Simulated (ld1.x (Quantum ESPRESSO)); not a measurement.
# Pd: generating and testing a TM potential

Task: generate the file, and judge it by its errors in other configurations, its logarithmic derivatives, its ghosts and its cutoff.

Method: ld1.x (Quantum ESPRESSO) 7.5, PBEsol, scalar-relativistic.

1 further run of the same task is left out (it didn't finish).

## 1. The design

The settings as typed:

| Property | Result |
| --- | --- |
| element | palladium (Pd, Z = 46) |
| type | norm-conserving Troullier–Martins (Kleinman–Bylander form) |
| frozen core | [Ar] 3d10 |
| valence charge | 18 |
| reference configuration | 4s2 4p6 4d10 5s0 |
| partial waves | 4s (bound): rc 1.64 bohr; 4p (bound): rc 1.74 bohr; 4d (bound): rc 1.44 bohr |
| local potential | all-electron potential smoothed inside 1.74 bohr (lloc = -1) |
| core correction | Bessel-smoothed model core, default radius (core density twice the valence density) |

The outer shells as boxes (Hund's rule for the drawing; the calculation is spin-unpolarised):

```
[Ar] core
3d [↑↓][↑↓][↑↓][↑↓][↑↓]
4s [↑↓]
4p [↑↓][↑↓][↑↓]
4d [↑↓][↑↓][↑↓][↑↓][↑↓]
5s [  ]
```

An earlier all-electron run gives the scale for the radii.

All-electron outer shells of the reference configuration (PBEsol, scalar-relativistic, ld1.x):

```json
{"shell": "3d", "level (eV)": "-325.50", "outermost node (bohr)": "–", "outermost maximum (bohr)": "0.28"}
{"shell": "4s", "level (eV)": "-85.25", "outermost node (bohr)": "0.45", "outermost maximum (bohr)": "0.85"}
{"shell": "4p", "level (eV)": "-51.14", "outermost node (bohr)": "0.46", "outermost maximum (bohr)": "0.91"}
{"shell": "4d", "level (eV)": "-4.05", "outermost node (bohr)": "0.45", "outermost maximum (bohr)": "1.10"}
{"shell": "5s", "level (eV)": "-3.30", "outermost node (bohr)": "1.15", "outermost maximum (bohr)": "2.67"}
{"shell": "5p", "level (eV)": "-0.23", "outermost node (bohr)": "1.32", "outermost maximum (bohr)": "4.47"}
```

## 2. The generation run

File Pd.in:

```
 &input
   title='Pd', zed=46., rel=1, dft='PBESOL', iswitch=3,
   config='[Kr] 4d10 5s0',
   nld=3, rlderiv=1.90, eminld=-8.0, emaxld=5.0, deld=0.04
 /
 &inputp
   pseudotype=2, tm=.true., lloc=-1, rcloc=1.74,
   nlcc=.true., new_core_ps=.true.,
   file_pseudopw='Pd.UPF', file_wfcaegen='ae.wfc', file_wfcncgen='nc.wfc', file_beta='beta', file_chi='chi'
 /
3
4S  1  0   2.00   0.00  1.64  1.64  0.0
4P  2  1   6.00   0.00  1.74  1.74  0.0
4D  3  2  10.00   0.00  1.44  1.44  0.0
 &test
   configts(1)='4s2 4p6 4d10 5s0'
 /
```

On the command line:

```sh
$ ld1.x < Pd.in > Pd.out
```

Output in Pd.out (without the banner and most projector matrices):

```text
     Program LD1 v.7.5
     --------------------------- All-electron run ----------------------------

     Pd
     scalar relativistic calculation

     atomic number is 46.00
     dft =PBESOL   lsd =0 sic =0 latt =0  beta=0.20 tr2=1.0E-14
     Exchange-correlation= PBESOL
                           (   1   4  10   8   0   0   0)
     mesh =1235 r(mesh) =  99.12271 a.u. xmin = -7.00 dx = 0.01250
     1 Ry =  13.60569312 eV, c = 137.03599908

     n l     nl                  e(Ry)          e(Ha)          e(eV)
     1 0     1S 1( 2.00)     -1775.1810      -887.5905    -24152.5680
     2 0     2S 1( 2.00)      -259.1910      -129.5955     -3526.4728
     2 1     2P 1( 6.00)      -232.4207      -116.2103     -3162.2446
     3 0     3S 1( 2.00)       -46.7061       -23.3530      -635.4688
     3 1     3P 1( 6.00)       -37.9083       -18.9542      -515.7688
     4 0     4S 1( 2.00)        -6.2656        -3.1328       -85.2473
     4 1     4P 1( 6.00)        -3.7588        -1.8794       -51.1404
     3 2     3D 1(10.00)       -23.9237       -11.9619      -325.4986
     4 2     4D 1(10.00)        -0.2977        -0.1488        -4.0500
     5 0     5S 1( 0.00)        -0.2423        -0.1211        -3.2962

     final scf error:  8.8E-15 reached in  26 iterations

     Etot =  -10086.867267 Ry,   -5043.433634 Ha, -137238.820611 eV

     Ekin =   10461.850967 Ry,    5230.925484 Ha,  142340.733761 eV
     Encl =  -24380.167815 Ry,  -12190.083907 Ha, -331709.081578 eV
     Eh   =    4114.305882 Ry,    2057.152941 Ha,   55977.983248 eV
     Exc  =    -282.856302 Ry,    -141.428151 Ha,   -3848.456042 eV

     normalization and overlap integrals

     s(1S/1S) =  1.000000  <r> =   0.0319  <r2> =    0.0014  r(max) =   0.0207
     s(2S/2S) =  1.000000  <r> =   0.1384  <r2> =    0.0226  r(max) =   0.1175
     s(2P/2P) =  1.000000  <r> =   0.1207  <r2> =    0.0178  r(max) =   0.0938
     s(3S/3S) =  1.000000  <r> =   0.3796  <r2> =    0.1648  r(max) =   0.3401
     s(3P/3P) =  1.000000  <r> =   0.3789  <r2> =    0.1668  r(max) =   0.3358
     s(4S/4S) =  1.000000  <r> =   0.9467  <r2> =    1.0170  r(max) =   0.8469
     s(4P/4P) =  1.000000  <r> =   1.0444  <r2> =    1.2538  r(max) =   0.9129
     s(3D/3D) =  1.000000  <r> =   0.3578  <r2> =    0.1527  r(max) =   0.2819
     s(4D/4D) =  1.000000  <r> =   1.5889  <r2> =    3.2425  r(max) =   1.1012
     s(5S/5S) =  1.000000  <r> =   3.4145  <r2> =   13.7121  r(max) =   2.6748

     ------------------------ End of All-electron run ------------------------

     --------------------- Generating NC pseudopotential ---------------------

      Generating local potential from pseudized AE potential:
      Matching radius rcloc =   1.7400

      Local pseudo, rcloc= 1.727 Estimated cut-off energy=     8.56 Ry

      Computing core charge for nlcc:

       r > 0.61 : true rho core
      Core charge pseudized with two Bessel functions
      Integrated core pseudo-charge :  17.07

      Wfc   4S  rcut= 1.643  Using Troullier-Martins method

      Wfc   4P  rcut= 1.727  Using Troullier-Martins method

      Wfc   4D  rcut= 1.450  Using Troullier-Martins method

     ------------------- End of pseudopotential generation -------------------

     [... the all-electron block is printed once more ...]


     Computing logarithmic derivative in   1.89672
     Computing logarithmic derivative in   1.89672
     Computing the partial wave expansion
     R is outside the sphere for l=    0 j= 0.00
     R is outside the sphere for l=    1 j= 0.00
     R is outside the sphere for l=    2 j= 0.00

     ---------------------- Testing the pseudopotential ----------------------

     Pd
     scalar relativistic calculation

     atomic number is 46.00   valence charge is 18.00
     dft =PBESOL   lsd =0 sic =0 latt =0  beta=0.20 tr2=1.0E-14
     mesh =1235 r(mesh) =  99.12271 xmin = -7.00 dx = 0.01250

     n l     nl             e AE (Ry)        e PS (Ry)    De AE-PS (Ry)
     1 0     4S   1( 2.00)       -6.26556       -6.26556       -0.00000
     2 1     4P   1( 6.00)       -3.75875       -3.75875       -0.00000
     3 2     4D   1(10.00)       -0.29767       -0.29767        0.00000
     2 0     5S   1( 0.00)       -0.24226       -0.17762       -0.06464  !

     eps = 7.0E-15  iter =  7

     Etot =  -10086.867267 Ry,   -5043.433634 Ha, -137238.820611 eV
     Etotps =  -335.225848 Ry,    -167.612924 Ha,   -4560.980015 eV

     Ekin =      92.511756 Ry,      46.255878 Ha,    1258.686564 eV
     Encl =    -524.690500 Ry,    -262.345250 Ha,   -7138.777923 eV
     Ehrt =     226.125085 Ry,     113.062543 Ha,    3076.588520 eV
     Ecxc =    -107.492353 Ry,     -53.746177 Ha,   -1462.507969 eV
     (Ecc =     -77.835642 Ry,     -38.917821 Ha,   -1059.007860 eV)
     Epseu=     -21.679837 Ry,     -10.839918 Ha,    -294.969206 eV

     ---------------------- End of pseudopotential test ----------------------
```

It took 2.6 s on 1 thread, shared host. (Generation and the later configuration tests together.)

Partial waves on a coarse radial grid (AE all-electron, PS pseudo):

| r (bohr) | 4p AE | 4p PS | 4d AE | 4d PS |
| --- | --- | --- | --- | --- |
| 0.087 | 0.3612 | 0.0256 | -0.1485 | 0.0027 |
| 0.174 | -0.2321 | 0.1000 | -0.3734 | 0.0207 |
| 0.261 | -0.5929 | 0.2157 | -0.3996 | 0.0656 |
| 0.348 | -0.4768 | 0.3611 | -0.2550 | 0.1420 |
| 0.435 | -0.1087 | 0.5217 | -0.0329 | 0.2470 |
| 0.522 | 0.3047 | 0.6819 | 0.1986 | 0.3701 |
| 0.609 | 0.6542 | 0.8264 | 0.4031 | 0.4971 |
| 0.696 | 0.9022 | 0.9427 | 0.5666 | 0.6136 |
| 0.783 | 1.0487 | 1.0226 | 0.6866 | 0.7090 |
| 0.870 | 1.1104 | 1.0625 | 0.7670 | 0.7778 |
| 0.957 | 1.1090 | 1.0638 | 0.8144 | 0.8199 |
| 1.044 | 1.0647 | 1.0318 | 0.8362 | 0.8389 |
| 1.131 | 0.9941 | 0.9740 | 0.8388 | 0.8399 |
| 1.218 | 0.9094 | 0.8991 | 0.8275 | 0.8279 |
| 1.305 | 0.8194 | 0.8150 | 0.8068 | 0.8068 |
| 1.392 | 0.7298 | 0.7283 | 0.7797 | 0.7797 |
| 1.479 | 0.6442 | 0.6438 | 0.7488 | 0.7488 |
| 1.566 | 0.5646 | 0.5646 | 0.7157 | 0.7157 |
| 1.653 | 0.4922 | 0.4922 | 0.6818 | 0.6818 |
| 1.740 | 0.4271 | 0.4271 | 0.6477 | 0.6477 |
| 1.827 | 0.3693 | 0.3693 | 0.6143 | 0.6143 |
| 1.914 | 0.3183 | 0.3183 | 0.5817 | 0.5817 |
| 2.001 | 0.2737 | 0.2737 | 0.5504 | 0.5504 |
| 2.088 | 0.2349 | 0.2349 | 0.5203 | 0.5203 |
| 2.175 | 0.2013 | 0.2013 | 0.4917 | 0.4917 |
| 2.262 | 0.1722 | 0.1722 | 0.4645 | 0.4645 |

## 3. Transferability test

File Pd.test.in:

```
 &input
   title='Pd', zed=46., rel=1, dft='PBESOL', iswitch=2,
   config='[Kr] 4d10 5s0'
 /
 &test
   file_pseudo='Pd.UPF', nconf=8,
   configts(1)='4s2 4p6 4d10 5s0',
   configts(2)='4s2 4p6 4d9 5s0',
   configts(3)='4s2 4p6 4d8 5s0',
   configts(4)='4s2 4p6 4d7 5s0',
   configts(5)='4s2 4p6 4d9.5 5s0',
   configts(6)='4s1 4p6 4d10 5s0',
   configts(7)='4s2 4p6 4d9 5s1',
   configts(8)='4s2 4p6 4d8 5s1'
 /
```

On the command line:

```sh
$ ld1.x < Pd.test.in > Pd.test.out
```

Pd.test.out, the pseudopotential blocks:

```text
     ---------------------- Testing the pseudopotential ----------------------

     Pd
     scalar relativistic calculation

     atomic number is 46.00   valence charge is 18.00
     dft =PBESOL   lsd =0 sic =0 latt =0  beta=0.20 tr2=1.0E-14
     mesh =1235 r(mesh) =  99.12271 xmin = -7.00 dx = 0.01250

     n l     nl             e AE (Ry)        e PS (Ry)    De AE-PS (Ry)
     1 0     4S   1( 2.00)       -6.26556       -6.26556       -0.00000
     2 1     4P   1( 6.00)       -3.75875       -3.75875        0.00000
     3 2     4D   1(10.00)       -0.29767       -0.29767        0.00000
     2 0     5S   1( 0.00)       -0.24226       -0.17762       -0.06464  !

     eps = 7.5E-15  iter =  8

     Etot =  -10086.867267 Ry,   -5043.433634 Ha, -137238.820611 eV
     Etotps =  -335.225851 Ry,    -167.612926 Ha,   -4560.980057 eV

     Ekin =      92.511753 Ry,      46.255876 Ha,    1258.686520 eV
     Encl =    -524.690500 Ry,    -262.345250 Ha,   -7138.777928 eV
     Ehrt =     226.125086 Ry,     113.062543 Ha,    3076.588526 eV
     Ecxc =    -107.492353 Ry,     -53.746177 Ha,   -1462.507969 eV
     (Ecc =     -77.835642 Ry,     -38.917821 Ha,   -1059.007860 eV)
     Epseu=     -21.679837 Ry,     -10.839918 Ha,    -294.969205 eV

     ---------------------- End of pseudopotential test ----------------------

     ---------------------- Testing the pseudopotential ----------------------

     Pd
     [...]
     n l     nl             e AE (Ry)        e PS (Ry)    De AE-PS (Ry)
     1 0     4S   1( 2.00)       -7.09972       -7.09964       -0.00009
     2 1     4P   1( 6.00)       -4.58699       -4.58733        0.00034
     3 2     4D   1( 9.00)       -1.07438       -1.07469        0.00031
     2 0     5S   1( 0.00)       -0.80812       -0.69776       -0.11036  !

     eps = 4.9E-15  iter = 10

     Etot =  -10086.196958 Ry,   -5043.098479 Ha, -137229.700583 eV
     Etotps =  -334.555413 Ry,    -167.277707 Ha,   -4551.858287 eV
     dEtot_ae =       0.670310 Ry
     dEtot_ps =       0.670438 Ry,   Delta E=      -0.000128 Ry

     [...]
     ---------------------- End of pseudopotential test ----------------------

     ---------------------- Testing the pseudopotential ----------------------

     Pd
     [...]
     n l     nl             e AE (Ry)        e PS (Ry)    De AE-PS (Ry)
     1 0     4S   1( 2.00)       -8.11313       -8.11395        0.00082
     2 1     4P   1( 6.00)       -5.58812       -5.58948        0.00136
     3 2     4D   1( 8.00)       -2.00795       -2.00886        0.00091
     2 0     5S   1( 0.00)       -1.48215       -1.31834       -0.16381  !

     eps = 7.1E-15  iter = 16

     Etot =  -10084.666889 Ry,   -5042.333444 Ha, -137208.882937 eV
     Etotps =  -333.024644 Ry,    -166.512322 Ha,   -4531.031102 eV
     dEtot_ae =       2.200378 Ry
     dEtot_ps =       2.201208 Ry,   Delta E=      -0.000829 Ry

     [...]
     ---------------------- End of pseudopotential test ----------------------

     ---------------------- Testing the pseudopotential ----------------------

     Pd
     [...]
     n l     nl             e AE (Ry)        e PS (Ry)    De AE-PS (Ry)
     1 0     4S   1( 2.00)       -9.25843       -9.26111        0.00267
     2 1     4P   1( 6.00)       -6.71540       -6.71827        0.00287
     3 2     4D   1( 7.00)       -3.05915       -3.06055        0.00140
     2 0     5S   1( 0.00)       -2.23851       -2.01150       -0.22701  !

     eps = 2.5E-15  iter = 14

     Etot =  -10082.142347 Ry,   -5041.071174 Ha, -137174.534798 eV
     Etotps =  -330.498664 Ry,    -165.249332 Ha,   -4496.663397 eV
     dEtot_ae =       4.724920 Ry
     dEtot_ps =       4.727187 Ry,   Delta E=      -0.002267 Ry

     [...]
     ---------------------- End of pseudopotential test ----------------------

     ---------------------- Testing the pseudopotential ----------------------

     Pd
     [...]
     n l     nl             e AE (Ry)        e PS (Ry)    De AE-PS (Ry)
     1 0     4S   1( 2.00)       -6.65564       -6.65549       -0.00015
     2 1     4P   1( 6.00)       -4.14668       -4.14676        0.00008
     3 2     4D   1( 9.50)       -0.66251       -0.66262        0.00011
     2 0     5S   1( 0.00)       -0.50902       -0.42226       -0.08676  !

     eps = 2.4E-16  iter =  9

     Etot =  -10086.629427 Ry,   -5043.314713 Ha, -137235.584622 eV
     Etotps =  -334.987996 Ry,    -167.493998 Ha,   -4557.743867 eV
     dEtot_ae =       0.237841 Ry
     dEtot_ps =       0.237856 Ry,   Delta E=      -0.000015 Ry

     [...]
     ---------------------- End of pseudopotential test ----------------------

     ---------------------- Testing the pseudopotential ----------------------

     Pd
     [...]
     n l     nl             e AE (Ry)        e PS (Ry)    De AE-PS (Ry)
     1 0     4S   1( 1.00)       -7.23052       -7.27574        0.04522  !
     2 1     4P   1( 6.00)       -4.70141       -4.72020        0.01878  !
     3 2     4D   1(10.00)       -1.14348       -1.14367        0.00019
     2 0     5S   1( 0.00)       -0.81405       -0.69706       -0.11699  !

     eps = 1.7E-15  iter =  9

     Etot =  -10080.142827 Ry,   -5040.071414 Ha, -137147.329946 eV
     Etotps =  -328.476336 Ry,    -164.238168 Ha,   -4469.148222 eV
     dEtot_ae =       6.724440 Ry
     dEtot_ps =       6.749515 Ry,   Delta E=      -0.025076 Ry

     [...]
     ---------------------- End of pseudopotential test ----------------------

     ---------------------- Testing the pseudopotential ----------------------

     Pd
     [...]
     n l     nl             e AE (Ry)        e PS (Ry)    De AE-PS (Ry)
     1 0     4S   1( 2.00)       -6.51517       -6.56610        0.05093  !
     2 1     4P   1( 6.00)       -3.99984       -4.05078        0.05094  !
     3 2     4D   1( 9.00)       -0.49231       -0.53902        0.04671  !
     2 0     5S   1( 1.00)       -0.32157       -0.26710       -0.05447  !

     eps = 4.2E-15  iter = 30

     Etot =  -10086.756224 Ry,   -5043.378112 Ha, -137237.309789 eV
     Etotps =  -335.033038 Ry,    -167.516519 Ha,   -4558.356706 eV
     dEtot_ae =       0.111043 Ry
     dEtot_ps =       0.192813 Ry,   Delta E=      -0.081769 Ry

     [...]
     ---------------------- End of pseudopotential test ----------------------

     ---------------------- Testing the pseudopotential ----------------------

     Pd
     [...]
     n l     nl             e AE (Ry)        e PS (Ry)    De AE-PS (Ry)
     1 0     4S   1( 2.00)       -7.41442       -7.47675        0.06233  !
     2 1     4P   1( 6.00)       -4.88880       -4.95028        0.06149  !
     3 2     4D   1( 8.00)       -1.32192       -1.37631        0.05439  !
     2 0     5S   1( 1.00)       -0.91729       -0.81625       -0.10104  !

     eps = 6.1E-15  iter = 15

     Etot =  -10085.862976 Ry,   -5042.931488 Ha, -137225.156527 eV
     Etotps =  -334.089556 Ry,    -167.044778 Ha,   -4545.519981 eV
     dEtot_ae =       1.004292 Ry
     dEtot_ps =       1.136295 Ry,   Delta E=      -0.132003 Ry

     [...]
     ---------------------- End of pseudopotential test ----------------------
```

The tests as a table, with energies relative to 4s2 4p6 4d10 5s0.

| valence configuration | charge | ΔE all-electron (eV) | error AE − PS (meV) |
| --- | --- | --- | --- |
| 4s2 4p6 4d9 5s0 | +1 | 9.120 | -1.7 |
| 4s2 4p6 4d8 5s0 | +2 | 29.938 | -11 |
| 4s2 4p6 4d7 5s0 | +3 | 64.286 | -31 |
| 4s2 4p6 4d9.5 5s0 | +0.5 | 3.236 | -0.2 |
| 4s1 4p6 4d10 5s0 | +1 | 91.491 | -341 |
| 4s2 4p6 4d9 5s1 | 0 | 1.511 | -1113 |
| 4s2 4p6 4d8 5s1 | +1 | 13.664 | -1796 |

## 4. Logarithmic derivatives

Taken from the files of the generation run. The phase is arctan(r·u′/u) with u = r·R, unwrapped, with energies in Ry. A pole is an energy at which the radial function vanishes at the test radius. The pseudo phase is shifted by a multiple of π to meet the all-electron one at the reference energy. Levels narrower than the energy grid can be missing from the poles. The last column is the largest difference on the grid between −1 and +1 Ry.

```tsv
channel	radius (bohr)	reference (Ry)	poles AE	poles PS	window around the reference with phases within 0.05 rad (Ry)	largest difference near zero (rad)
s	1.90	-6.27	-6.04	-6.03	below -1.9	0.515
p	1.90	-3.76	-3.32	-3.32	below 1.9	0.014
d	1.90	-0.30	0.94	0.95	below 4.8	0.002
```

Phases (rad) along the scan:

| E (Ry) | s AE | s PS | p AE | p PS |
| --- | --- | --- | --- | --- |
| -8.00 | 1.321 | 1.327 | 1.357 | 1.357 |
| -7.52 | 1.288 | 1.294 | 1.346 | 1.346 |
| -7.04 | 1.208 | 1.218 | 1.333 | 1.333 |
| -6.56 | 0.599 | 0.630 | 1.316 | 1.316 |
| -6.08 | -1.546 | -1.545 | 1.293 | 1.293 |
| -5.60 | -1.689 | -1.683 | 1.259 | 1.259 |
| -5.12 | -1.738 | -1.730 | 1.200 | 1.199 |
| -4.64 | -1.768 | -1.758 | 1.056 | 1.056 |
| -4.16 | -1.793 | -1.779 | 0.252 | 0.250 |
| -3.68 | -1.817 | -1.799 | -1.366 | -1.366 |
| -3.20 | -1.841 | -1.818 | -1.607 | -1.607 |
| -2.72 | -1.868 | -1.838 | -1.691 | -1.692 |
| -2.24 | -1.900 | -1.860 | -1.741 | -1.742 |
| -1.76 | -1.939 | -1.886 | -1.779 | -1.780 |
| -1.28 | -1.989 | -1.915 | -1.814 | -1.816 |
| -0.80 | -2.056 | -1.951 | -1.849 | -1.852 |
| -0.32 | -2.150 | -1.995 | -1.889 | -1.894 |
| 0.16 | -2.293 | -2.051 | -1.937 | -1.944 |
| 0.64 | -2.522 | -2.125 | -1.998 | -2.009 |
| 1.12 | -2.892 | -2.227 | -2.082 | -2.100 |
| 1.60 | -3.386 | -2.372 | -2.203 | -2.235 |
| 2.08 | -3.823 | -2.584 | -2.393 | -2.454 |
| 2.56 | -4.107 | -2.889 | -2.704 | -2.820 |
| 3.04 | -4.282 | -3.269 | -3.170 | -3.336 |
| 3.52 | -4.394 | -3.637 | -3.658 | -3.807 |
| 4.00 | -4.471 | -3.918 | -4.003 | -4.107 |
| 4.48 | -4.528 | -4.111 | -4.214 | -4.287 |
| 4.96 | -4.571 | -4.244 | -4.346 | -4.401 |

## 5. Cutoff and ghost test in a Bessel basis

A separate test, outside the generator: the pseudo-atom's Hamiltonian at the reference potential is diagonalised in spherical Bessel functions j_l(qr) that vanish at 20 bohr, with q² up to the cutoff.

All-electron valence levels (Ry): 4s -6.2656, 5s -0.2423, 4p -3.7588, 4d -0.2977. The lowest levels of each channel (Ry) by cutoff; the last column sums, over occupied levels, occupation times the distance from the level at 400 Ry. A positive value at high cutoff is not a bound level.

| cutoff (Ry) | s #1 | s #2 | p #1 | d #1 | f #1 | Σ f·Δε (mRy) |
| --- | --- | --- | --- | --- | --- | --- |
| 8 | -6.0227 | -0.1038 | -2.1551 | 0.0664 | 0.1144 | 13764.3 |
| 12 | -6.1868 | -0.1243 | -2.9650 | 0.0652 | 0.1144 | 8564.0 |
| 18 | -6.2025 | -0.1510 | -3.5389 | 0.0477 | 0.1144 | 4914.6 |
| 25 | -6.2348 | -0.1666 | -3.7253 | -0.0600 | 0.1144 | 2654.3 |
| 35 | -6.2613 | -0.1766 | -3.7579 | -0.2151 | 0.1144 | 854.1 |
| 50 | -6.2641 | -0.1779 | -3.7587 | -0.2899 | 0.1144 | 96.0 |
| 60 | -6.2648 | -0.1779 | -3.7590 | -0.2970 | 0.1144 | 22.1 |
| 70 | -6.2655 | -0.1780 | -3.7591 | -0.2986 | 0.1144 | 3.7 |
| 80 | -6.2657 | -0.1780 | -3.7592 | -0.2988 | 0.1144 | 1.3 |
| 100 | -6.2657 | -0.1780 | -3.7592 | -0.2988 | 0.1144 | 0.9 |
| 120 | -6.2657 | -0.1780 | -3.7592 | -0.2989 | 0.1144 | 0.3 |
| 400 | -6.2658 | -0.1780 | -3.7592 | -0.2989 | 0.1144 | 0.0 |

The sum stays within 10 mRy from 70 Ry and within 1 mRy from 100 Ry. The sum leaves out empty levels, which can need more. Ghost test: no level below the all-electron spectrum of its channel (s, p, d, f tested).

## 6. Outcome

| quantity | value |
| --- | --- |
| cutoffs for 10 and 1 mRy, occupied levels | 70 Ry and 100 Ry |
| bound ghosts | none found |
| largest test error (AE − PS) | -1796 meV, for 4s2 4p6 4d8 5s1 |
| largest phase difference near zero energy, channels read | 0.515 rad |

What this shows: By total energies transferability is poor: the largest error is 1796 meV on 13.7 eV, for 4s2 4p6 4d8 5s1. It counts as of middling hardness, with 70 Ry needed at the looser tolerance. It is free of bound ghosts as far as tested. Of the channels read, s scatters worst near zero energy, by up to 0.52 rad.
